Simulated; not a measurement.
# CH₅ClSeSi, SMILES C[SiH](Cl)[SeH]: a ladder of methods at one geometry

With the Python package of the program (0.2.0).

Run as a notebook:

```python
from pathlib import Path
import warnings

import dft as az
import numpy as np
```

```python
warnings.simplefilter("ignore", az.DeckWarning)
```

```python
system = (
    az.Crystal.molecule()
    .atom("C", [0.0019, 0.4827, -1.0603])
    .atom("Si", [0.3092, -0.7192, 0.2712])
    .atom("Cl", [2.0719, -0.2082, 1.2153])
    .atom("Se", [-1.3147, -0.693, 1.7859])
    .atom("H", [-0.9946, 0.2528, -1.5959])
    .atom("H", [-0.1378, 1.5545, -0.6262])
    .atom("H", [0.8076, 0.5248, -1.8071])
    .atom("H", [0.4722, -2.0395, -0.327])
    .atom("H", [-1.1274, 0.7989, 2.1269])
)
```

```python
calculation = system.calculation().basis(gaussian="def2-SVP")
```

```python
print("functional    E (Ha)        dipole (D)   HOMO (eV)  LUMO (eV)")
for name in ["b3lyp", "lda", "blyp", "pbe", "r2scan0"]:
    rep = calculation.functional(name).forces().orbitals().run(runs_dir="runs").report
    lines = Path(rep["orbitals_path"]).read_text().splitlines()
    field_of = lambda key: [line.split("=")[1].strip() for line in lines if line.startswith(key)]
    orbitals = [(27.211386 * float(e), s, float(n)) for e, s, n in zip(field_of("Ene="), field_of("Spin="), field_of("Occup="))]
    homo = max(e for e, _, n in orbitals if n > 0.5)
    lumo = min(e for e, _, n in orbitals if n < 0.5)
    dipole = 4.803205 * np.linalg.norm(rep["charge_distribution"]["dipole_moment_e_ang"])
    print(f"{name:10s} {rep['free_energy_ev'] / 27.211386246:14.6f} {dipole:9.3f} {homo:11.3f} {lumo:10.3f}")
```

    functional    E (Ha)        dipole (D)   HOMO (eV)  LUMO (eV)
    b3lyp        -3191.947941     1.717      -6.848     -0.528
    lda          -3185.406136     1.800      -6.019     -1.323
    blyp         -3191.864544     1.619      -5.699     -1.073
    pbe          -3191.117274     1.733      -5.933     -1.202
    r2scan0      -3191.780829     1.892      -7.378     -0.197

Notes:
- Total energies depend on the basis set; only differences at equal settings carry meaning.
- The geometry is a force-field or estimated start, not a minimum of this method, and the basis set is short of its limit. A lower total doesn't mark the better method: functionals have no common bound, and MP2 and coupled cluster aren't variational.
- b3lyp holds the VWN-RPA fit, as in Gaussian; the form of ORCA and Turbomole is b3lyp5.
- Levels such as HOMO and LUMO are orbital energies: with these approximate functionals they aren't the ionisation energy and electron affinity, and their gap isn't the fundamental gap.
- Timing: 15 s on 1 thread of Intel(R) Xeon(R) 6975P-C (Granite Rapids), with other jobs on the host, peak memory 0.34 GiB.
